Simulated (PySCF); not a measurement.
# C4H2NO2−: a tour of settings, part 2 of 2

PySCF 2.14.0. Atoms count from 0. The steps go on from the part before.

### Step 4. NMR shieldings: PBE0/def2-SVP

The job: settings as JSON, then the geometry in Å.

```
{"job": {"kind": "nmr", "xc": "PBE0", "basis": "def2-SVP", "pop": true, "scf": {"damp": 2.0, "max_cycle": 81}}, "charge": -1, "multiplicity": 1}
N      2.665653    -0.048126    -0.384663
C      1.637718     0.642542    -0.089420
C      0.283517     0.296934    -0.250015
C     -0.864295    -0.054937    -0.431910
C     -2.333043    -0.420297    -0.572492
O     -2.802898    -0.952738     0.438350
O     -2.834597    -0.126043    -1.660155
H      2.428355    -0.959768    -0.781104
H      1.833151     1.628425     0.337360
```

With the program's defaults for keys left out, this is: GIAO PBE0/def2-SVP NMR shielding, non-relativistic, gas phase.

The log of the run:

```text
damping 2.00 in the first 6 cycles
final grid: 88984 points
cycle   1  E = -357.8893181139  dE =  1.209e+00  |g| = 1.103e+00  |ddm| = 3.843e+00
cycle   2  E = -355.7795982819  dE =  2.110e+00  |g| = 3.382e+00  |ddm| = 1.926e+00
cycle   3  E = -339.2071627733  dE =  1.657e+01  |g| = 7.265e+00  |ddm| = 7.682e+00
cycle   4  E = -161.9779917863  dE =  1.772e+02  |g| = 1.411e+01  |ddm| = 1.306e+01
cycle   5  E = 4.0055423418  dE =  1.660e+02  |g| = 9.606e+00  |ddm| = 4.711e+01
cycle   6  E = -189.5078305378  dE = -1.935e+02  |g| = 1.378e+01  |ddm| = 6.124e+01
cycle   7  E = -112.9822226300  dE =  7.653e+01  |g| = 1.254e+01  |ddm| = 4.417e+01
cycle   8  E = -284.9744213724  dE = -1.720e+02  |g| = 7.693e+00  |ddm| = 8.000e+01
cycle   9  E = -252.5279411029  dE =  3.245e+01  |g| = 8.901e+00  |ddm| = 1.108e+02
cycle  10  E = -348.0425142883  dE = -9.551e+01  |g| = 5.087e+00  |ddm| = 1.031e+02
cycle  11  E = -336.2850058567  dE =  1.176e+01  |g| = 5.982e+00  |ddm| = 2.153e+01
cycle  12  E = -355.8472328101  dE = -1.956e+01  |g| = 2.539e+00  |ddm| = 3.211e+01
cycle  13  E = -355.0404096096  dE =  8.068e-01  |g| = 2.643e+00  |ddm| = 2.804e+00
cycle  14  E = -357.1690397123  dE = -2.129e+00  |g| = 1.745e+00  |ddm| = 2.617e+00
cycle  15  E = -357.7635319574  dE = -5.945e-01  |g| = 1.182e+00  |ddm| = 2.145e+00
cycle  16  E = -358.0164417346  dE = -2.529e-01  |g| = 6.236e-01  |ddm| = 1.425e+00
cycle  17  E = -358.1254693086  dE = -1.090e-01  |g| = 1.787e-01  |ddm| = 7.407e-01
cycle  18  E = -358.1296741212  dE = -4.205e-03  |g| = 1.056e-01  |ddm| = 2.174e-01
cycle  19  E = -358.1318040820  dE = -2.130e-03  |g| = 3.315e-02  |ddm| = 1.211e-01
cycle  20  E = -358.1320166860  dE = -2.126e-04  |g| = 1.035e-02  |ddm| = 3.760e-02
cycle  21  E = -358.1320364785  dE = -1.979e-05  |g| = 3.607e-03  |ddm| = 1.167e-02
cycle  22  E = -358.1320393311  dE = -2.853e-06  |g| = 6.326e-04  |ddm| = 4.007e-03
cycle  23  E = -358.1320394241  dE = -9.304e-08  |g| = 7.786e-05  |ddm| = 9.146e-04
cycle  24  E = -358.1320394259  dE = -1.750e-09  |g| = 2.336e-05  |ddm| = 1.458e-04
cycle  25  E = -358.1320394260  dE = -1.347e-10  |g| = 9.123e-06  |ddm| = 4.288e-05
converged SCF energy = -358.1320394260

GIAO shielding tensors (ppm)
atom      isotropic    diamagn.    paramagn.     s11        s22        s33       span
  0 N      -44.343     317.531    -361.875   -327.825    -52.985    247.779    575.604
  1 C       45.489     257.212    -211.723    -57.953     48.140    146.280    204.234
  2 C      125.698     262.820    -137.122     53.647     67.582    255.866    202.219
  3 C       85.719     283.394    -197.675     15.223     45.059    196.874    181.651
  4 C       48.815     248.244    -199.428    -47.299     75.903    117.842    165.141
  5 O      -12.130     402.620    -414.750   -261.137     -5.436    230.182    491.319
  6 O       -6.410     397.978    -404.388   -251.023     -8.582    240.375    491.398
  7 H       22.078      35.659     -13.580     12.463     26.842     26.929     14.466
  8 H       24.475      30.907      -6.432     21.957     23.456     28.011      6.054
```

It took 15 s on 1 thread of Intel Xeon at 2.60GHz, shared host.

Despite a damping factor outside the range 0 to 1, the SCF converged in 25 cycles.

Key values: δ C1 150.7, C4 147.3, C3 110.4, C2 70.5, H7 9.73, H8 7.33 ppm.

### Step 5. NMR shieldings: PBE0/aug-pcSseg-1

Settings changed since step 4:

```diff
@@ -1,2 +1,2 @@
-{"job": {"kind": "nmr", "xc": "PBE0", "basis": "def2-SVP", "pop": true, "scf": {"damp": 2.0, "max_cycle": 81}}, "charge": -1, "multiplicity": 1}
+{"job": {"kind": "nmr", "xc": "PBE0", "basis": "aug-pcSseg-1", "pop": false, "scf": {"damp": 0.1}}, "charge": -1, "multiplicity": 1}
 N      2.665653    -0.048126    -0.384663
```

Method: GIAO PBE0/aug-pcSseg-1 NMR shielding, non-relativistic, gas phase.

The log of the run:

```text
damping 0.10 in the first 6 cycles
final grid: 88984 points
cycle   1  E = -358.1616395891  dE =  1.241e+00  |g| = 1.101e+00  |ddm| = 5.405e+00
cycle   2  E = -357.4979395751  dE =  6.637e-01  |g| = 2.013e+00  |ddm| = 4.577e+00
cycle   3  E = -356.5853528705  dE =  9.126e-01  |g| = 3.047e+00  |ddm| = 5.408e+00
cycle   4  E = -328.5649869741  dE =  2.802e+01  |g| = 7.150e+00  |ddm| = 6.765e+01
cycle   5  E = -241.3379306495  dE =  8.723e+01  |g| = 1.461e+01  |ddm| = 1.664e+02
cycle   6  E = -190.7105075818  dE =  5.063e+01  |g| = 1.834e+01  |ddm| = 1.457e+02
cycle   7  E = -88.8711742995  dE =  1.018e+02  |g| = 2.134e+01  |ddm| = 1.752e+02
cycle   8  E = -315.3706962530  dE = -2.265e+02  |g| = 6.149e+00  |ddm| = 1.187e+03
cycle   9  E = -194.9192684539  dE =  1.205e+02  |g| = 1.846e+01  |ddm| = 1.176e+03
cycle  10  E = -196.8201776743  dE = -1.901e+00  |g| = 1.821e+01  |ddm| = 5.861e+00
cycle  11  E = -196.7998851094  dE =  2.029e-02  |g| = 1.822e+01  |ddm| = 8.467e-01
cycle  12  E = -196.9235909592  dE = -1.237e-01  |g| = 1.818e+01  |ddm| = 4.834e+00
cycle  13  E = -196.7820460504  dE =  1.415e-01  |g| = 1.820e+01  |ddm| = 4.652e+00
cycle  14  E = -196.6894097128  dE =  9.264e-02  |g| = 1.821e+01  |ddm| = 8.545e+00
cycle  15  E = -191.3022938990  dE =  5.387e+00  |g| = 1.876e+01  |ddm| = 1.907e+01
cycle  16  E = -200.2444941239  dE = -8.942e+00  |g| = 1.777e+01  |ddm| = 1.628e+01
cycle  17  E = -157.7857013645  dE =  4.246e+01  |g| = 2.039e+01  |ddm| = 2.062e+02
cycle  18  E = -309.8277855528  dE = -1.520e+02  |g| = 9.251e+00  |ddm| = 1.249e+02
cycle  19  E = -209.6747479768  dE =  1.002e+02  |g| = 1.520e+01  |ddm| = 2.461e+02
cycle  20  E = -272.6117254486  dE = -6.294e+01  |g| = 1.214e+01  |ddm| = 1.846e+02
cycle  21  E = -323.0293149275  dE = -5.042e+01  |g| = 8.747e+00  |ddm| = 1.014e+02
cycle  22  E = -343.7201077780  dE = -2.069e+01  |g| = 5.058e+00  |ddm| = 3.528e+01
cycle  23  E = -348.8063779024  dE = -5.086e+00  |g| = 5.074e+00  |ddm| = 3.783e+01
cycle  24  E = -357.9391822343  dE = -9.133e+00  |g| = 1.277e+00  |ddm| = 1.724e+01
cycle  25  E = -358.0257376698  dE = -8.656e-02  |g| = 1.270e+00  |ddm| = 4.718e+00
cycle  26  E = -358.3720747915  dE = -3.463e-01  |g| = 3.604e-01  |ddm| = 1.871e+00
cycle  27  E = -358.3936127023  dE = -2.154e-02  |g| = 1.966e-01  |ddm| = 7.840e-01
cycle  28  E = -358.3995923702  dE = -5.980e-03  |g| = 8.808e-02  |ddm| = 2.792e-01
cycle  29  E = -358.4010229481  dE = -1.431e-03  |g| = 2.757e-02  |ddm| = 1.406e-01
cycle  30  E = -358.4011768362  dE = -1.539e-04  |g| = 5.097e-03  |ddm| = 3.538e-02
cycle  31  E = -358.4011825172  dE = -5.681e-06  |g| = 1.599e-03  |ddm| = 1.936e-02
cycle  32  E = -358.4011830921  dE = -5.749e-07  |g| = 2.077e-04  |ddm| = 4.954e-03
cycle  33  E = -358.4011831020  dE = -9.967e-09  |g| = 1.422e-04  |ddm| = 9.953e-04
cycle  34  E = -358.4011831074  dE = -5.321e-09  |g| = 4.829e-05  |ddm| = 3.856e-04
cycle  35  E = -358.4011831076  dE = -2.591e-10  |g| = 3.487e-05  |ddm| = 1.698e-04
cycle  36  E = -358.4011831079  dE = -3.187e-10  |g| = 7.778e-06  |ddm| = 7.678e-05
converged SCF energy = -358.4011831079

GIAO shielding tensors (ppm)
atom      isotropic    diamagn.    paramagn.     s11        s22        s33       span
  0 N      -66.126     307.672    -373.798   -340.870    -82.887    225.379    566.249
  1 C       23.509     247.701    -224.192    -88.062     27.600    130.989    219.051
  2 C      110.241     255.142    -144.901     27.889     49.503    253.329    225.440
  3 C       68.878     256.040    -187.162     -9.284     25.872    190.045    199.330
  4 C       28.525     244.386    -215.861    -77.168     59.161    103.580    180.749
  5 O      -37.330     402.729    -440.059   -285.823    -11.159    184.993    470.816
  6 O      -31.037     402.144    -433.181   -275.986    -13.053    195.928    471.915
  7 H       22.011      35.175     -13.164     13.656     25.610     26.766     13.110
  8 H       23.880      23.278       0.602     21.417     22.957     27.265      5.848
```

It took 47 s on 1 thread of Intel Xeon at 2.60GHz, shared host; peak memory 0.79 GiB.

In short: δ C1 163.8, C4 158.8, C3 118.5, C2 77.1, H7 9.65, H8 7.78 ppm.

### Step 6. Excited states and response: X3LYP/6-311G**

Settings changed since step 5:

```diff
@@ -1,2 +1,2 @@
-{"job": {"kind": "nmr", "xc": "PBE0", "basis": "aug-pcSseg-1", "pop": false, "scf": {"damp": 0.1}}, "charge": -1, "multiplicity": 1}
+{"job": {"kind": "uv", "xc": "X3LYP", "basis": "6-311G**", "nstates": 6, "ntriplets": 5, "tda": true, "grid": 1, "scf": {"guess": "sap"}}, "charge": -1, "multiplicity": 1}
 N      2.665653    -0.048126    -0.384663
```

With the program's defaults for keys left out, this is: TDA X3LYP/6-311G**, vertical, gas phase, core orbitals frozen in the response.

The log of the run:

```text
final grid: 41144 points
cycle   1  E = -356.7146830896  dE =  5.883e-01  |g| = 2.721e+00  |ddm| = 1.249e+01
cycle   2  E = -323.2349761064  dE =  3.348e+01  |g| = 8.599e+00  |ddm| = 1.453e+01
cycle   3  E = -357.5800732440  dE = -3.435e+01  |g| = 2.048e+00  |ddm| = 1.020e+01
cycle   4  E = -358.2936846136  dE = -7.136e-01  |g| = 1.321e+00  |ddm| = 3.054e+00
cycle   5  E = -358.6460207836  dE = -3.523e-01  |g| = 6.710e-01  |ddm| = 2.533e+00
cycle   6  E = -358.7371811547  dE = -9.116e-02  |g| = 3.067e-01  |ddm| = 1.095e+00
cycle   7  E = -358.7580550200  dE = -2.087e-02  |g| = 7.384e-02  |ddm| = 4.004e-01
cycle   8  E = -358.7590740932  dE = -1.019e-03  |g| = 4.103e-02  |ddm| = 1.051e-01
cycle   9  E = -358.7594113645  dE = -3.373e-04  |g| = 7.624e-03  |ddm| = 7.197e-02
cycle  10  E = -358.7594104777  dE =  8.869e-07  |g| = 8.321e-03  |ddm| = 1.565e-02
cycle  11  E = -358.7594243966  dE = -1.392e-05  |g| = 4.098e-04  |ddm| = 8.706e-03
cycle  12  E = -358.7594244276  dE = -3.099e-08  |g| = 1.950e-04  |ddm| = 1.307e-03
cycle  13  E = -358.7594244349  dE = -7.304e-09  |g| = 8.534e-05  |ddm| = 4.949e-04
cycle  14  E = -358.7594244364  dE = -1.496e-09  |g| = 1.502e-05  |ddm| = 8.462e-05
cycle  15  E = -358.7594244365  dE = -6.446e-11  |g| = 6.101e-06  |ddm| = 2.883e-05
converged SCF energy = -358.7594244365

Static polarisability (au): isotropic 61.925, principal 38.371 39.269 108.136

Singlet excitations
state   eV       nm        f      main configurations
  1   3.9508    313.8   0.00037   H-2->L 0.96
  2   3.9853    311.1   0.04809   H-1->L 0.67, H->L 0.24
  3   4.0301    307.6   0.15237   H->L 0.69, H-1->L 0.24
  4   4.5522    272.4   0.00081   H->L+1 0.95
  5   4.6852    264.6   0.00137   H-3->L 0.98
  6   5.0235    246.8   0.00317   H-1->L+1 0.94

Triplet excitations (Tamm-Dancoff, eV): 3.0370 3.6002 3.8883 4.1801 4.2627
```

It took 14 s on 1 thread of Intel Xeon at 2.60GHz, shared host; peak memory 0.62 GiB.

The orbitals next to the gap, with their largest atomic shares:

```csv
orbital,eV,atoms
HOMO−3,-3.51,"C2 35 %, C3 34 %, N0 16 %"
HOMO−2,-2.12,"O5 48 %, O6 47 %, C4 6 %"
HOMO−1,-2.08,"O6 39 %, O5 36 %, C3 13 %"
HOMO,-1.68,"O5 41 %, O6 39 %, C2 9 %"
LUMO,2.70,"C1 34 %, N0 32 %, C3 22 %"
LUMO+1,4.26,"C3 25 %, C2 24 %, C4 10 %"
LUMO+2,5.13,"H8 44 %, H7 38 %, C1 10 %"
```

With each of the 6 states as a Gaussian band of 0.4 eV half-width at 1/e, the curve within the window shown has maxima at 309 nm (ε 8,100) L/(mol cm). Beyond the last state computed it falls off for lack of states. The curve at chosen wavelengths:

| nm | ε (L/mol/cm) |
| --- | --- |
| 233 | 78 |
| 238 | 116 |
| 244 | 159 |
| 249 | 195 |
| 255 | 268 |
| 260 | 406 |
| 266 | 759 |
| 271 | 1294 |
| 277 | 2290 |
| 282 | 3393 |
| 288 | 4906 |
| 293 | 6141 |
| 299 | 7340 |
| 304 | 7944 |
| 310 | 8103 |
| 315 | 7785 |
| 321 | 6980 |
| 326 | 6088 |
| 332 | 4918 |
| 337 | 3968 |
| 343 | 2947 |
| 348 | 2232 |
| 354 | 1550 |
| 359 | 1116 |
| 365 | 734 |
| 370 | 508 |

Leading natural transition orbitals of singlet state 3: the hole lies on O5 72 %; O6 12 %; the particle on N0 28 %; C1, C3 about 25 % each; C2 6 %.

Leading natural transition orbitals of singlet state 1: the hole lies on O5, O6 about 48 % each; the particle on N0 27 %; C1, C3 about 25 % each; C2 7 %.

Ground-state properties from the same run:

```csv
property,computed
polarisability (Å³),9.18
HOMO–LUMO gap (eV),4.38
−ε(HOMO) (eV),1.68
```

### Step 7. Run by run: NMR shifts

Shifts (ppm) of some atoms, chosen among heavy atoms and hydrogens apart, means over like atoms, with basis size and wall time:

| run | C1 | C4 | C3 | H7 | H8 | N0 | O5 | functions | time |
| --- | --- | --- | --- | --- | --- | --- | --- | --- | --- |
| X3LYP/pcSseg-1 | 160.8 | 156.9 | 113.1 | 9.65 | 7.43 | 344.7 | 385.1 | 129 | 18 s |
| PBE0/def2-SVP | 150.7 | 147.3 | 110.4 | 9.73 | 7.33 | 316.3 | 353.9 | 108 | 15 s |
| PBE0/aug-pcSseg-1 | 163.8 | 158.8 | 118.5 | 9.65 | 7.78 | 325.6 | 359.4 | 200 | 47 s |

### Step 8. What came out

This closing draws on all 2 parts.

| quantity | value |
| --- | --- |
| largest coupling of the table (BP86/6-31G-J) | 1J(C,H) C1–H8, 167.8 Hz |
| 13C shifts against TMS (X3LYP/pcSseg-1) | 160.8, 156.9, 113.1, 74.6 ppm |
| 1H shifts against TMS (X3LYP/pcSseg-1) | 9.65, 7.43 ppm |
| 15N shifts against NH3 (X3LYP/pcSseg-1) | 344.7 ppm |
| 17O shifts against H2O (X3LYP/pcSseg-1, means over atoms taken as alike) | 385.1 ppm |
| lowest singlet (X3LYP/6-311G**) | 3.95 eV (314 nm), f = 0.000 |
| brightest single state of those computed | state 3, 4.03 eV, f = 0.152 |
| lowest triplet | 3.04 eV |
| range of the shift of O5 (with its like atoms) | 353.9 to 385.1 ppm |

In words: Single values in the summary come from the first sound run of each kind (BP86/6-31G-J; X3LYP/pcSseg-1; X3LYP/6-311G**), which need not be the best level. Of the pairs tabulated at BP86/6-31G-J, C1–H8 couples most strongly (167.8 Hz; Fermi contact 166.6 Hz). At X3LYP/pcSseg-1: The widest tensor belongs to N0: span 596 ppm, with a paramagnetic part of -404 ppm. The first singlet state (HOMO−2→LUMO 0.96) lies at 3.95 eV and is dark; of the 6 states computed, the strongest absorption comes from state 3 at 4.03 eV. The lowest triplet lies 0.91 eV below the lowest singlet. The lowest singlet lies above −ε(HOMO); no detachment energy was computed, so the anion's states may not be bound. In ppm, O5 (with its like atoms) moves most: its shift spreads over 31.2 ppm, from 353.9 (PBE0/def2-SVP) to 385.1 (X3LYP/pcSseg-1).
